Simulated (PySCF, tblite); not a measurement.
# C₇H₁₅BSi: geometry, infrared bands and NMR shifts

Wanted: the infrared bands and NMR shifts of C₇H₁₅BSi (`C=C(C)B[SiH2]CC(=C)C`), by calculation.

Computed with tblite 0.8.0 and PySCF 2.14.0, with density-fitted response routines of our own, on a single molecule in the gas phase. Atoms are numbered from 0 throughout.

**1. The starting structure**

24 atoms, charge 0, multiplicity 1; geometry from: force field or distance geometry start.

Bonds of the start (Å): C0–C1 1.33, C1–C2 1.52, C1–B3 1.58, B3–Si4 1.97, Si4–C5 1.87, C5–C6 1.51, C6–C7 1.34, C6–C8 1.50, C0–H9 1.08, C0–H10 1.09, C2–H11 1.12, C2–H12 1.11, C2–H13 1.11, B3–H14 1.17, Si4–H15 1.47, Si4–H16 1.47, C5–H17 1.11, C5–H18 1.11, C7–H19 1.08, C7–H20 1.09, C8–H21 1.11, C8–H22 1.12, C8–H23 1.12.

**2. Geometry optimisation with GFN2-xTB**

What the job is given:

```
{"job": {"kind": "relax", "xc": "GFN2-xTB", "basis": "xTB"}, "charge": 0, "multiplicity": 1}
C      2.468400     0.849200    -2.202300
C      2.032800     0.216000    -1.111600
C      2.631000     0.556700     0.245100
B      0.866800    -0.836100    -1.235000
Si     0.050700    -1.719400     0.320800
C     -0.757300    -0.465000     1.449500
C     -1.832400     0.299500     0.722100
C     -1.535300     1.435000     0.075700
C     -3.237600    -0.233100     0.706600
H      3.234600     1.605200    -2.138300
H      2.032300     0.636900    -3.180500
H      1.980600     1.318500     0.738600
H      2.681100    -0.338600     0.897600
H      3.654100     0.968400     0.135500
H      0.430800    -1.099200    -2.291800
H     -0.977700    -2.656300    -0.147800
H      1.081600    -2.458600     1.057300
H      0.019400     0.221800     1.848700
H     -1.185500    -1.005100     2.323700
H     -0.524700     1.825700     0.065800
H     -2.315800     1.983600    -0.459000
H     -3.320200    -1.186500     1.260700
H     -3.920000     0.514900     1.190100
H     -3.569200    -0.413600    -0.344000
```

On the command line:

```
OMP_NUM_THREADS=1 python probes_run.py task.json out
```

One launch serves the whole session: the jobs run in the order shown.

What it wrote:

```text
step      E/eV     max force
  0    -693.94234    1.454
  1    -694.05193    0.629
  2    -694.09543    0.611
  3    -694.11316    0.370
  4    -694.12451    0.273
  5    -694.13261    0.256
  6    -694.14307    0.332
  7    -694.15208    0.332
  8    -694.15855    0.223
  9    -694.16224    0.132
 10    -694.16473    0.087
 11    -694.16648    0.101
 12    -694.16780    0.088
 13    -694.16869    0.062
 14    -694.16928    0.045
 15    -694.16978    0.053
 16    -694.17027    0.066
 17    -694.17076    0.052
 18    -694.17118    0.047
 19    -694.17149    0.037
 20    -694.17174    0.037
 21    -694.17201    0.037
 22    -694.17233    0.049
 23    -694.17267    0.048
 24    -694.17296    0.032
 25    -694.17318    0.031
 26    -694.17341    0.041
 27    -694.17374    0.066
 28    -694.17423    0.081
 29    -694.17481    0.068
 30    -694.17536    0.054
 31    -694.17589    0.052
 32    -694.17653    0.066
 33    -694.17739    0.076
 34    -694.17836    0.077
 35    -694.17929    0.062
 36    -694.18025    0.065
 37    -694.18145    0.086
 38    -694.18282    0.085
 39    -694.18403    0.085
 40    -694.18490    0.063
 41    -694.18550    0.067
 42    -694.18584    0.093
 43    -694.18667    0.063
 44    -694.18732    0.050
 45    -694.18774    0.043
 46    -694.18813    0.043
 47    -694.18852    0.036
 48    -694.18889    0.037
 49    -694.18921    0.036
 50    -694.18955    0.044
 51    -694.19000    0.050
 52    -694.19050    0.047
 53    -694.19104    0.044
 54    -694.19151    0.048
 55    -694.19198    0.052
 56    -694.19252    0.054
 57    -694.19348    0.061
 58    -694.19454    0.062
 59    -694.19561    0.070
 60    -694.19644    0.079
 61    -694.19735    0.069
 62    -694.19850    0.070
 63    -694.20097    0.140
 64    -694.20199    0.068
 65    -694.20348    0.070
 66    -694.20620    0.112
 67    -694.20795    0.095
 68    -694.21007    0.107
 69    -694.21277    0.080
 70    -694.21456    0.077
 71    -694.21639    0.067
 72    -694.21720    0.140
 73    -694.21860    0.064
 74    -694.22008    0.060
 75    -694.22162    0.059
 76    -694.22317    0.091
 77    -694.22431    0.083
 78    -694.22533    0.055
 79    -694.22610    0.052
 80    -694.22682    0.068
 81    -694.22729    0.074
 82    -694.22775    0.070
 83    -694.22810    0.043
 84    -694.22858    0.040
 85    -694.22902    0.057
 86    -694.22962    0.049
 87    -694.23009    0.053
 88    -694.23067    0.057
 89    -694.23140    0.061
 90    -694.23217    0.061
 91    -694.23267    0.056
 92    -694.23302    0.033
 93    -694.23325    0.030
 94    -694.23359    0.033
 95    -694.23378    0.030
 96    -694.23392    0.020
 97    -694.23401    0.018
 98    -694.23410    0.020
 99    -694.23422    0.025
100    -694.23434    0.026
101    -694.23445    0.026
102    -694.23457    0.022
103    -694.23472    0.029
104    -694.23490    0.034
105    -694.23506    0.036
106    -694.23521    0.034
107    -694.23536    0.031
108    -694.23554    0.036
109    -694.23576    0.041
110    -694.23598    0.032
111    -694.23617    0.031
112    -694.23632    0.030
113    -694.23646    0.028
114    -694.23656    0.021
115    -694.23663    0.021
116    -694.23670    0.021
117    -694.23680    0.029
118    -694.23693    0.040
119    -694.23708    0.033
120    -694.23719    0.021
121    -694.23726    0.021
122    -694.23732    0.014
123    -694.23735    0.010
```

Relaxation path: (not every step is listed)

| step | energy from step 0 (eV) | largest force (eV/Å) |
| --- | --- | --- |
| 0 | 0.0000 | 1.4543 |
| 1 | -0.1096 | 0.6294 |
| 2 | -0.1531 | 0.6113 |
| 3 | -0.1708 | 0.3701 |
| 4 | -0.1822 | 0.2727 |
| 5 | -0.1903 | 0.2559 |
| 6 | -0.2007 | 0.3324 |
| 7 | -0.2097 | 0.3321 |
| 8 | -0.2162 | 0.2234 |
| 19 | -0.2292 | 0.0367 |
| 30 | -0.2330 | 0.0542 |
| 41 | -0.2432 | 0.0674 |
| 52 | -0.2482 | 0.0474 |
| 63 | -0.2586 | 0.1403 |
| 74 | -0.2777 | 0.0603 |
| 85 | -0.2867 | 0.0574 |
| 96 | -0.2916 | 0.0199 |
| 107 | -0.2930 | 0.0310 |
| 118 | -0.2946 | 0.0403 |
| 119 | -0.2947 | 0.0329 |
| 120 | -0.2949 | 0.0214 |
| 121 | -0.2949 | 0.0211 |
| 122 | -0.2950 | 0.0145 |
| 123 | -0.2950 | 0.0100 |

Close pairs (by a distance rule), those that changed most:

| bond | before (Å) | after (Å) | change (Å) |
| --- | --- | --- | --- |
| Si4–C5 | 1.871 | 1.931 | +0.060 |
| C8–H22 | 1.122 | 1.090 | -0.032 |
| C8–H23 | 1.116 | 1.087 | -0.029 |
| C2–H11 | 1.117 | 1.089 | -0.028 |
| C5–H18 | 1.113 | 1.089 | -0.024 |
| C1–B3 | 1.575 | 1.552 | -0.023 |
| C5–H17 | 1.111 | 1.090 | -0.021 |
| C2–H12 | 1.109 | 1.089 | -0.020 |

The end geometry stands in the next job.

**3. Infrared spectrum with GFN2-xTB**

What the job is given:

```
{"job": {"kind": "ir", "xc": "GFN2-xTB", "basis": "xTB"}, "charge": 0, "multiplicity": 1}
C      2.474528     0.756193    -2.252457
C      2.031105     0.182875    -1.126215
C      2.772718     0.431261     0.159692
B      0.774956    -0.728677    -1.135800
Si     0.099948    -1.623856     0.471116
C     -0.894499    -0.347365     1.524973
C     -1.893314     0.377699     0.690037
C     -1.625357     1.538003     0.108009
C     -3.209344    -0.315686     0.514021
H      3.351538     1.388041    -2.277763
H      1.974884     0.609882    -3.195549
H      2.112762     0.903342     0.885700
H      3.105322    -0.513195     0.587095
H      3.637721     1.074499     0.008669
H      0.220263    -0.843244    -2.164611
H     -0.811857    -2.767540     0.252049
H      1.093623    -2.175520     1.418860
H     -0.190769     0.359917     1.963799
H     -1.392588    -0.865782     2.343052
H     -0.675054     2.031055     0.233019
H     -2.342868     2.045330    -0.514291
H     -3.050306    -1.330233     0.150989
H     -3.728729    -0.384697     1.470388
H     -3.846418     0.217463    -0.187321
```

What it wrote:

```text
mode    cm-1     km/mol
  1     -16.1      0.05
  2      12.4      0.27
  3      30.9      0.37
  4      68.6      0.23
  5     105.1      0.47
  6     138.1      0.09
  7     141.3      0.83
  8     175.8      2.12
  9     181.2      0.93
 10     335.1      4.86
 11     373.6      0.61
 12     378.6      0.83
 13     401.1     22.26
 14     418.6      0.77
 15     466.6     15.24
 16     494.2     32.78
 17     576.7      2.55
 18     605.1    103.06
 19     639.3     16.33
 20     646.0     15.44
 21     687.6      7.39
 22     700.1     52.62
 23     752.6     30.47
 24     798.8    111.84
 25     851.2    143.82
 26     857.9    138.46
 27     866.6     20.01
 28     890.9     11.66
 29     924.7     14.94
 30     967.4      0.40
 31     974.4      8.85
 32    1014.3     13.71
 33    1032.9     15.43
 34    1035.7      7.15
 35    1039.6      5.18
 36    1087.1     28.93
 37    1122.5      5.82
 38    1194.8     27.84
 39    1266.3     30.92
 40    1286.7     47.30
 41    1396.5      2.55
 42    1400.0     10.39
 43    1415.9      6.53
 44    1427.4      5.75
 45    1471.9      1.94
 46    1480.6      3.84
 47    1481.0      4.66
 48    1487.0      5.41
 49    1492.3      4.50
 50    1633.8     50.54
 51    1720.1     40.01
 52    2118.9    514.27
 53    2144.8    258.74
 54    2611.3    109.90
 55    2983.5     44.89
 56    2993.8     14.54
 57    2996.7     49.54
 58    3012.0     21.43
 59    3016.0     35.50
 60    3022.8     34.29
 61    3026.8     21.06
 62    3040.2     31.39
 63    3060.9     48.19
 64    3095.0     28.95
 65    3113.9     29.11
 66    3117.6     72.07
```

The strongest bands and the atoms that carry them (share of the mass-weighted mode):

| cm⁻¹ | km/mol | atoms |
| --- | --- | --- |
| 605 | 103.1 | H14 30 %, B3 22 %, H15 21 % |
| 799 | 111.8 | H18 26 %, C5 26 %, H17 18 %, H15 11 % |
| 851 | 143.8 | H16 20 %, H14 19 %, H15 18 %, B3 13 % |
| 858 | 138.5 | H16 27 %, H15 25 %, H14 13 %, B3 11 % |
| 2119 | 514.3 | H16 62 %, H15 34 % |
| 2145 | 258.7 | H15 63 %, H16 35 % |
| 2611 | 109.9 | H14 92 % |
| 3118 | 72.1 | H20 66 %, H19 24 % |

**4. Shielding tensors: PBE0/pcSseg-1**

The job, as its differences from that of step 3:

```diff
@@ -1,2 +1,2 @@
-{"job": {"kind": "ir", "xc": "GFN2-xTB", "basis": "xTB"}, "charge": 0, "multiplicity": 1}
+{"job": {"kind": "nmr", "xc": "PBE0", "basis": "pcSseg-1"}, "charge": 0, "multiplicity": 1}
 C      2.474528     0.756193    -2.252457
```

With the program's defaults for keys left out, this is: GIAO PBE0/pcSseg-1 NMR shielding, non-relativistic, gas phase.

What it wrote:

```text
coarse grid: 19616 points
cycle   1  E = -589.3802053517  dE =  7.318e-01  |g| = 4.924e-01  |ddm| = 4.269e+00
cycle   2  E = -589.3700104994  dE =  1.019e-02  |g| = 5.355e-01  |ddm| = 9.755e-01
cycle   3  E = -589.4474281604  dE = -7.742e-02  |g| = 7.502e-02  |ddm| = 5.830e-01
cycle   4  E = -589.4484361878  dE = -1.008e-03  |g| = 4.190e-02  |ddm| = 9.312e-02
cycle   5  E = -589.4488733157  dE = -4.371e-04  |g| = 9.591e-03  |ddm| = 4.184e-02
cycle   6  E = -589.4489019642  dE = -2.865e-05  |g| = 2.352e-03  |ddm| = 1.303e-02
cycle   7  E = -589.4489033879  dE = -1.424e-06  |g| = 3.886e-04  |ddm| = 2.530e-03
final grid: 182176 points
cycle   8  E = -589.5012807643  dE = -5.774e-05  |g| = 9.207e-03  |ddm| = 3.885e-02
cycle   9  E = -589.5012744270  dE =  6.337e-06  |g| = 1.045e-02  |ddm| = 1.899e-02
cycle  10  E = -589.5013039354  dE = -2.951e-05  |g| = 1.204e-03  |ddm| = 1.051e-02
cycle  11  E = -589.5013042731  dE = -3.376e-07  |g| = 3.575e-04  |ddm| = 1.280e-03
cycle  12  E = -589.5013043039  dE = -3.079e-08  |g| = 1.069e-04  |ddm| = 4.201e-04
cycle  13  E = -589.5013043072  dE = -3.298e-09  |g| = 2.367e-05  |ddm| = 1.419e-04
cycle  14  E = -589.5013043073  dE = -1.419e-10  |g| = 9.143e-06  |ddm| = 3.389e-05
converged SCF energy = -589.5013043073

GIAO shielding tensors (ppm)
atom      isotropic    diamagn.    paramagn.     s11        s22        s33       span
  0 C       30.677     252.901    -222.223    -69.353     29.430    131.955    201.308
  1 C       22.911     261.388    -238.477    -99.620    -15.640    183.993    283.613
  2 C      157.994     248.760     -90.766    140.837    152.031    181.113     40.276
  3 B        5.320     199.082    -193.763    -94.705    -16.765    127.429    222.135
  4 Si     430.662     882.795    -452.132    404.635    425.538    461.814     57.179
  5 C      162.903     254.313     -91.410    145.224    149.749    193.735     48.511
  6 C       29.335     264.123    -234.788    -95.523     20.939    162.591    258.114
  7 C       76.261     257.218    -180.957    -24.377    109.400    143.761    168.138
  8 C      160.019     246.055     -86.037    141.444    153.044    185.569     44.125
  9 H       24.909      30.356      -5.446     21.252     24.801     28.676      7.423
 10 H       25.524      31.749      -6.225     22.752     24.808     29.012      6.260
 11 H       29.042      33.146      -4.105     25.334     28.579     33.212      7.878
 12 H       28.904      30.094      -1.190     25.045     28.563     33.103      8.058
 13 H       29.673      30.506      -0.834     26.070     28.658     34.290      8.221
 14 H       23.088      34.225     -11.137     13.711     26.624     28.928     15.217
 15 H       27.381      30.926      -3.545     24.178     26.280     31.684      7.506
 16 H       27.631      30.876      -3.246     24.203     26.602     32.087      7.884
 17 H       29.233      34.418      -5.185     26.732     27.990     32.977      6.245
 18 H       30.089      32.562      -2.473     26.307     29.060     34.899      8.592
 19 H       27.119      35.516      -8.396     23.891     26.968     30.499      6.607
 20 H       27.152      32.754      -5.602     24.527     25.908     31.022      6.495
 21 H       29.329      30.271      -0.942     25.073     29.609     33.305      8.233
 22 H       29.832      27.390       2.442     26.234     27.770     35.493      9.259
 23 H       29.887      29.333       0.554     26.176     28.378     35.107      8.931
```

Wall time 2 min (1 thread of Arm Neoverse N1, shared host); peak memory 1.1 GiB.

The references, computed at this level on geometries of the same kind, shield at (ppm): 1H TMS 31.72, 13C TMS 186.9, 29Si TMS 349.2, 11B BF3·OEt2 100.1. Their shielding less the atom's gives the shift. The references are single molecules in the gas phase. Atoms listed in one row are averaged.

| atoms | environment | σ (ppm) | δ (ppm) | δ scaled to CDCl3 |
| --- | --- | --- | --- | --- |
| C1 | fully substituted alkene carbon | 22.9 | 164.0 | 158.2 |
| C6 | fully substituted alkene carbon | 29.3 | 157.6 | 151.9 |
| C0 | terminal =CH2 carbon | 30.7 | 156.2 | 150.6 |
| C7 | terminal =CH2 carbon | 76.3 | 110.7 | 106.1 |
| C2 | allylic methyl carbon | 158.0 | 28.9 | 26.3 |
| C8 | allylic methyl carbon | 160.0 | 26.9 | 24.3 |
| C5 | allylic sp3 CH2 bonded to Si | 162.9 | 24.0 | 21.5 |
| H14 | hydrogen on a boron bonded to C, Si | 23.09 | 8.63 | – |
| H9 | hydrogen on a terminal =CH2 carbon | 24.91 | 6.81 | 6.52 |
| H10 | hydrogen on a terminal =CH2 carbon | 25.52 | 6.19 | 5.94 |
| H19 | hydrogen on a terminal =CH2 carbon | 27.12 | 4.60 | 4.44 |
| H20 | hydrogen on a terminal =CH2 carbon | 27.15 | 4.56 | 4.41 |
| H15, H16 | hydrogen on a silicon bonded to C, B | 27.51 | 4.21 | – |
| H11, H12, H13 | hydrogen on an allylic methyl carbon | 29.21 | 2.51 | 2.47 |
| H17, H18 | hydrogen on an allylic sp3 CH2 bonded to Si | 29.66 | 2.06 | 2.04 |
| H21, H22, H23 | hydrogen on an allylic methyl carbon | 29.68 | 2.03 | 2.02 |
| B3 | boron bonded to C, Si, H | 5.3 | 94.7 | – |
| Si4 | silicon bonded to C, B, 2 H | 430.7 | -81.5 | – |

The scaled column applies a straight-line fit of computed shieldings to shifts measured in CDCl3 (root-mean-square error 0.16 ppm for H, 1.9 ppm for C).

Charges from the same density, by scheme (e):

| atoms | Mulliken | IAO | Hirshfeld | ESP fit |
| --- | --- | --- | --- | --- |
| C0 | -0.06 | -0.23 | -0.05 | -0.46 |
| C1 | -0.55 | -0.09 | -0.06 | 0.29 |
| C2 | -0.19 | -0.42 | -0.12 | -0.58 |
| B3 | 0.12 | -0.13 | 0.07 | -0.03 |
| Si4 | 0.42 | 0.58 | 0.26 | 0.43 |
| C5 | -0.41 | -0.51 | -0.15 | -0.56 |
| C6 | -0.47 | 0.04 | 0.02 | 0.42 |
| C7 | -0.08 | -0.37 | -0.13 | -0.70 |
| C8 | -0.15 | -0.42 | -0.12 | -0.55 |

Mayer bond orders: C0–C1 1.90, C1–C2 1.05, C1–B3 0.98, B3–Si4 0.94, Si4–C5 0.88, C5–C6 1.03, C6–C7 1.96, C6–C8 1.05.

**5. Summary of results**

| quantity | value |
| --- | --- |
| strongest single infrared mode (GFN2-xTB) | 2119 cm⁻¹, 514 km/mol |
| zero-point energy (GFN2-xTB) | 121.9 kcal/mol |
| 13C shifts against TMS (PBE0/pcSseg-1) | 164.0, 157.6, 156.2, 110.7, 28.9, 26.9, 24.0 ppm |
| 1H shifts against TMS (PBE0/pcSseg-1, means over atoms taken as alike) | 8.63, 6.81, 6.19, 4.60, 4.56, 4.21, 2.51, 2.06, 2.03 ppm |
| 11B shifts against BF3·OEt2 (PBE0/pcSseg-1) | 94.7 ppm |
| 29Si shifts against TMS (PBE0/pcSseg-1) | -81.5 ppm |

**Reading.** The optimisation took 123 steps and gained 0.295 eV; among the close pairs (by a distance rule), Si4–C5 changed most, from 1.871 to 1.931 Å. The lowest mode is slightly imaginary (16i cm⁻¹), a soft motion within the noise of the Hessian, so the minimum is not strictly shown. The strongest single mode, at 2119 cm⁻¹, moves mainly H16 and H15. Unscaled tight-binding wavenumbers are off by several per cent, some by more. Its intensities can rank the bands wrongly. At PBE0/pcSseg-1: The largest span, 284 ppm, is at C1, where the paramagnetic term is -238 ppm.
